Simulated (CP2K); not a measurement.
**Si2H4SOF2 (SMILES O[SiH](F)S[SiH2]F): PM3**

What is the energy difference between two shapes of Si2H4SOF2 at PM3? 

The results are computed with CP2K 2026.2.

5 further runs of the same task are left out: 2 that didn't finish, 3 set aside as unsound or not needed.

### Step 1. Starting point

Si2H4SOF2 has 10 atoms, charge 0, and is taken as a singlet. SMILES: `O[SiH](F)S[SiH2]F`. Geometry: a rough force-field guess. This is one conformer, not always the lowest.

Bond lengths: O1–Si2 1.675 Å, Si2–F3 1.648 Å, Si2–S4 2.071 Å, S4–Si5 2.142 Å, Si5–F6 1.633 Å, O1–H7 0.972 Å, Si2–H8 1.479 Å, Si5–H9 1.475 Å, Si5–H10 1.444 Å. Some angles: O1–Si2–F3 106.1°, O1–Si2–S4 106.2°, F3–Si2–S4 111.4°, Si2–S4–Si5 92.3°, S4–Si5–F6 108.2°, O1–Si2–H8 108.9°, F3–Si2–H8 109.4°, S4–Si2–H8 114.5°, Si2–O1–H7 110.8°, S4–Si5–H9 110.9°.

### Step 2. Energy and gradient at PM3

The input, molecule.inp:

```
&GLOBAL
    PROJECT molecule
    RUN_TYPE ENERGY_FORCE
    PRINT_LEVEL MEDIUM
&END GLOBAL

&FORCE_EVAL
    METHOD QUICKSTEP
    &DFT
        CHARGE 0
        MULTIPLICITY 1
        &QS
            METHOD PM3
            EPS_DEFAULT 1.0E-10
            &SE
                &COULOMB
                    CUTOFF [angstrom] 50
                    RC_RANGE [angstrom] 0
                &END COULOMB
                &EXCHANGE
                    CUTOFF [angstrom] 50
                    RC_RANGE [angstrom] 0
                &END EXCHANGE
            &END SE
        &END QS
        &POISSON
            PERIODIC NONE
            POISSON_SOLVER ANALYTIC
        &END POISSON
        &SCF
            SCF_GUESS ATOMIC
            EPS_SCF 1.0E-07
            MAX_SCF 80
            ADDED_MOS 4
            &DIAGONALIZATION
                ALGORITHM STANDARD
            &END DIAGONALIZATION
            &MIXING
                METHOD DIRECT_P_MIXING
                ALPHA 0.4
            &END MIXING
        &END SCF
        &PRINT
            &MOMENTS
                PERIODIC F
                REFERENCE COM
                MAX_MOMENT 1
            &END MOMENTS
            &MO ON
                ENERGIES T
                OCCUPATION_NUMBERS T
                NDIGITS 6
                &EACH
                    QS_SCF 0
                &END EACH
                ADD_LAST NUMERIC
            &END MO
            &HIRSHFELD OFF
            &END HIRSHFELD
        &END PRINT
    &END DFT
    ! structure
    &SUBSYS
        &CELL
            ABC [angstrom] 12.9 10.7 12.4
            PERIODIC NONE
        &END CELL
        &COORD
            O     -1.866900    -0.738500     1.865800
            Si    -1.061700    -0.210000     0.496000
            F     -1.731300     1.244100     0.104800
            S      0.927100    -0.005900     1.037800
            Si     1.552300     0.177400    -1.003100
            F      0.934200     1.564600    -1.603600
            H     -1.742600    -0.114300     2.601000
            H     -1.301800    -1.171300    -0.601900
            H      1.125500    -0.993300    -1.792500
            H      2.990300     0.307900    -1.041100
        &END COORD
        &TOPOLOGY
            &CENTER_COORDINATES
            &END CENTER_COORDINATES
        &END TOPOLOGY
    &END SUBSYS
    &PRINT
        &FORCES ON
        &END FORCES
    &END PRINT
&END FORCE_EVAL
```

Run with:

```console
$ OMP_NUM_THREADS=1 cp2k.psmp -i molecule.inp > molecule.out 2>&1
```

The log of the run:

```text
CP2K| version string:                                       CP2K version 2026.2
[...]
 GLOBAL| Method name                                                        CP2K
[...]
 GLOBAL| Run type                                                   ENERGY_FORCE
[...]
                             - Atoms:                                         10
[...]
                             - Spherical basis functions:                     28
[...]
 Number of electrons:                                                         38
[...]
     1 P_Mix/Diag. 0.40E+00    0.0     0.79281189       -52.4640969010 -5.25E+01
[...]
    20 DIIS/Diag.  0.45E-07    0.0     0.00000010       -57.7709051278  4.97E-14
  *** SCF run converged in    20 steps ***
  Core-core repulsion energy [eV]:                           2693.07648789399173
  Core Hamiltonian energy [eV]:                             -2640.86329511220401
  Two-electron integral energy [eV]:                        -3248.47893590877902
  Electronic energy [eV]:                                   -4265.10276306659398
  Total energy [eV]:                                        -1572.02627517260180
  Atomic reference energy [eV]:                              1561.23828579399901
  Heat of formation [kcal/mol]:                              -248.77696478583798
[...]
 SE_DIPOLE| Moment [Debye]         -0.69754067       1.09051742       1.14846985
 SE_DIPOLE| Derivative [a.u.]       0.00000000       0.00000000       0.00000000
 ENERGY| Total FORCE_EVAL ( QS ) energy [hartree]            -57.770905127775777
 FORCES| Atomic forces [hartree/bohr]
 FORCES|   Atom     x               y               z               |f|
 FORCES|      1 -6.48678995E-03  1.76982405E-02  2.61067975E-02   3.22004819E-02
 FORCES|      2 -3.53792933E-02  2.63489507E-02 -9.03157965E-03   4.50281138E-02
 FORCES|      3  8.99787754E-03 -2.52916831E-02  6.68979361E-03   2.76655811E-02
 FORCES|      4  2.99154040E-02  1.87469462E-04  1.71239100E-02   3.44702021E-02
 FORCES|      5 -6.04071944E-03  2.63052941E-02 -1.49028940E-02   3.08310727E-02
 FORCES|      6  5.17389969E-03 -1.60273091E-02  8.74668667E-04   1.68644277E-02
 FORCES|      7 -7.85297130E-03 -1.90932908E-02 -1.39817802E-02   2.49341751E-02
 FORCES|      8 -2.91651324E-04 -4.63925625E-03 -7.26709224E-03   8.62660934E-03
 FORCES|      9 -2.73391122E-03 -3.77283609E-03 -5.13620600E-03   6.93463588E-03
 FORCES|     10  1.46981553E-02 -1.71557941E-03 -4.75617686E-04   1.48055798E-02
 FORCES| Sum     5.41233725E-16  6.93889390E-17 -6.93889390E-18
 FORCES| Total atomic force                                       5.45707722E-16
[...]
```

Wall time 0.44 s (1 thread of Arm Neoverse N1, shared host); peak memory 0.13 GiB.

### Step 3. The distorted shape at the same level

The input, run.inp:

```
&GLOBAL
  PROJECT run
  RUN_TYPE ENERGY_FORCE
  PRINT_LEVEL MEDIUM
&END GLOBAL
&FORCE_EVAL
  METHOD QS
  &DFT
    # Quickstep
    &QS
      METHOD PM3
      EPS_DEFAULT 1.0E-10
      &SE
        &COULOMB
          CUTOFF [angstrom] 50
          RC_RANGE [angstrom] 0
        &END COULOMB
        &EXCHANGE
          CUTOFF [angstrom] 50
          RC_RANGE [angstrom] 0
        &END EXCHANGE
      &END SE
    &END QS
    # no periodic images
    &POISSON
      PERIODIC NONE
      POISSON_SOLVER ANALYTIC
    &END POISSON
    &SCF
      SCF_GUESS ATOMIC
      EPS_SCF 1.0E-07
      MAX_SCF 80
      ADDED_MOS 4
      &DIAGONALIZATION
        ALGORITHM STANDARD
      &END DIAGONALIZATION
      &MIXING
        METHOD DIRECT_P_MIXING
        ALPHA 0.4
      &END MIXING
    &END SCF
    # extra output
    &PRINT
      &MOMENTS
        PERIODIC F
        REFERENCE COM
        MAX_MOMENT 1
      &END MOMENTS
      &MO ON
        ENERGIES T
        OCCUPATION_NUMBERS T
        NDIGITS 6
        &EACH
          QS_SCF 0
        &END EACH
        ADD_LAST NUMERIC
      &END MO
      &HIRSHFELD OFF
      &END HIRSHFELD
    &END PRINT
  &END DFT
  &SUBSYS
    &CELL
      ABC 12.6 10.8 12.6
      PERIODIC NONE
    &END CELL
    &COORD
      O     -1.794053    -0.713790     1.827678
      Si    -1.095021    -0.322813     0.396080
      F     -1.674321     1.277907     0.114695
      S      0.784432     0.015442     1.042170
      Si     1.522670     0.134836    -0.952826
      F      1.013632     1.543171    -1.702565
      H     -1.771600    -0.193736     2.630667
      H     -1.350839    -1.217629    -0.673279
      H      1.099744    -1.089781    -1.931312
      H      2.839456     0.238803    -1.091674
    &END COORD
    &TOPOLOGY
      &CENTER_COORDINATES
      &END CENTER_COORDINATES
    &END TOPOLOGY
  &END SUBSYS
  # extra output
  &PRINT
    &FORCES ON
    &END FORCES
  &END PRINT
&END FORCE_EVAL
```

Run with:

```console
$ OMP_NUM_THREADS=1 cp2k.psmp -i run.inp -o run.out
```

The log of the run:

```text
CP2K| version string:                                       CP2K version 2026.2
[...]
 GLOBAL| Method name                                                        CP2K
[...]
 GLOBAL| Run type                                                   ENERGY_FORCE
[...]
                             - Atoms:                                         10
[...]
                             - Spherical basis functions:                     28
[...]
 Number of electrons:                                                         38
[...]
     1 P_Mix/Diag. 0.40E+00    0.0     0.79178142       -52.4612483060 -5.25E+01
[...]
    21 DIIS/Diag.  0.31E-07    0.0     0.00000009       -57.7332399433 -7.82E-14
  *** SCF run converged in    21 steps ***
  Core-core repulsion energy [eV]:                           2703.38284053380403
  Core Hamiltonian energy [eV]:                             -2645.12592757632729
  Two-electron integral energy [eV]:                        -3258.51653267380425
  Electronic energy [eV]:                                   -4274.38419391322896
  Total energy [eV]:                                        -1571.00135337942515
  Atomic reference energy [eV]:                              1561.23828579399901
  Heat of formation [kcal/mol]:                              -225.14170487771668
[...]
 SE_DIPOLE| Moment [Debye]         -0.21421263       2.36986784       0.59717023
 SE_DIPOLE| Derivative [a.u.]       0.00000000       0.00000000       0.00000000
 ENERGY| Total FORCE_EVAL ( QS ) energy [hartree]            -57.733239943286023
 FORCES| Atomic forces [hartree/bohr]
 FORCES|   Atom     x               y               z               |f|
 FORCES|      1 -3.39190144E-02 -1.48773905E-02  3.36963362E-02   5.00727406E-02
 FORCES|      2 -3.62467095E-02  8.64439868E-02 -1.25839279E-03   9.37441750E-02
 FORCES|      3  1.00130201E-02 -6.03184823E-02  2.60323723E-03   6.11993196E-02
 FORCES|      4  5.02137565E-02 -1.13314456E-03  9.97475993E-03   5.12074330E-02
 FORCES|      5 -3.26866895E-02  1.94256512E-02 -5.53096191E-02   6.71187721E-02
 FORCES|      6  4.66253184E-03 -3.28521770E-02  1.60720203E-02   3.68688835E-02
 FORCES|      7  2.42664015E-03 -3.65263407E-03 -1.73663559E-02   1.79114666E-02
 FORCES|      8 -5.53576917E-03 -1.13621422E-02 -1.41840520E-02   1.89981669E-02
 FORCES|      9  4.25451593E-03  2.27478372E-02  2.15732777E-02   3.16381307E-02
 FORCES|     10  3.68177180E-02 -4.42150462E-03  4.19878853E-03   3.73192161E-02
 FORCES| Sum     3.88578059E-16 -1.80411242E-15 -9.43689571E-16
 FORCES| Total atomic force                                       2.07276736E-15
[...]
```

Wall time 0.45 s (1 thread of Arm Neoverse N1, shared host); peak memory 0.13 GiB.

### Step 4. Summary of results

At PM3:

```
                                                  quantity            value
                                 first shape: total energy     -57.77091 Eh
                                first shape: dipole moment           1.73 D
                                  first shape: HOMO energy         -9.50 eV
                                  first shape: LUMO energy         -1.78 eV
                                first shape: HOMO–LUMO gap          7.72 eV
    first shape: heat of formation at this unrelaxed shape  -248.8 kcal/mol
                     first shape: largest force on an atom       2.315 eV/Å
                             distorted shape: total energy     -57.73324 Eh
                            distorted shape: dipole moment           2.45 D
                              distorted shape: HOMO energy         -9.59 eV
                              distorted shape: LUMO energy         -1.85 eV
                            distorted shape: HOMO–LUMO gap          7.75 eV
distorted shape: heat of formation at this unrelaxed shape  -225.1 kcal/mol
                 distorted shape: largest force on an atom       4.821 eV/Å
                    energy change with the atoms displaced         1.025 eV
```

What this shows: With the atoms displaced the energy rises by 1.02 eV (99 kJ/mol). The first shape isn't relaxed at this level, so the change isn't measured from a minimum. The largest force (first shape) is 2.32 eV/Å: the shape isn't a stationary point for this species at this level.
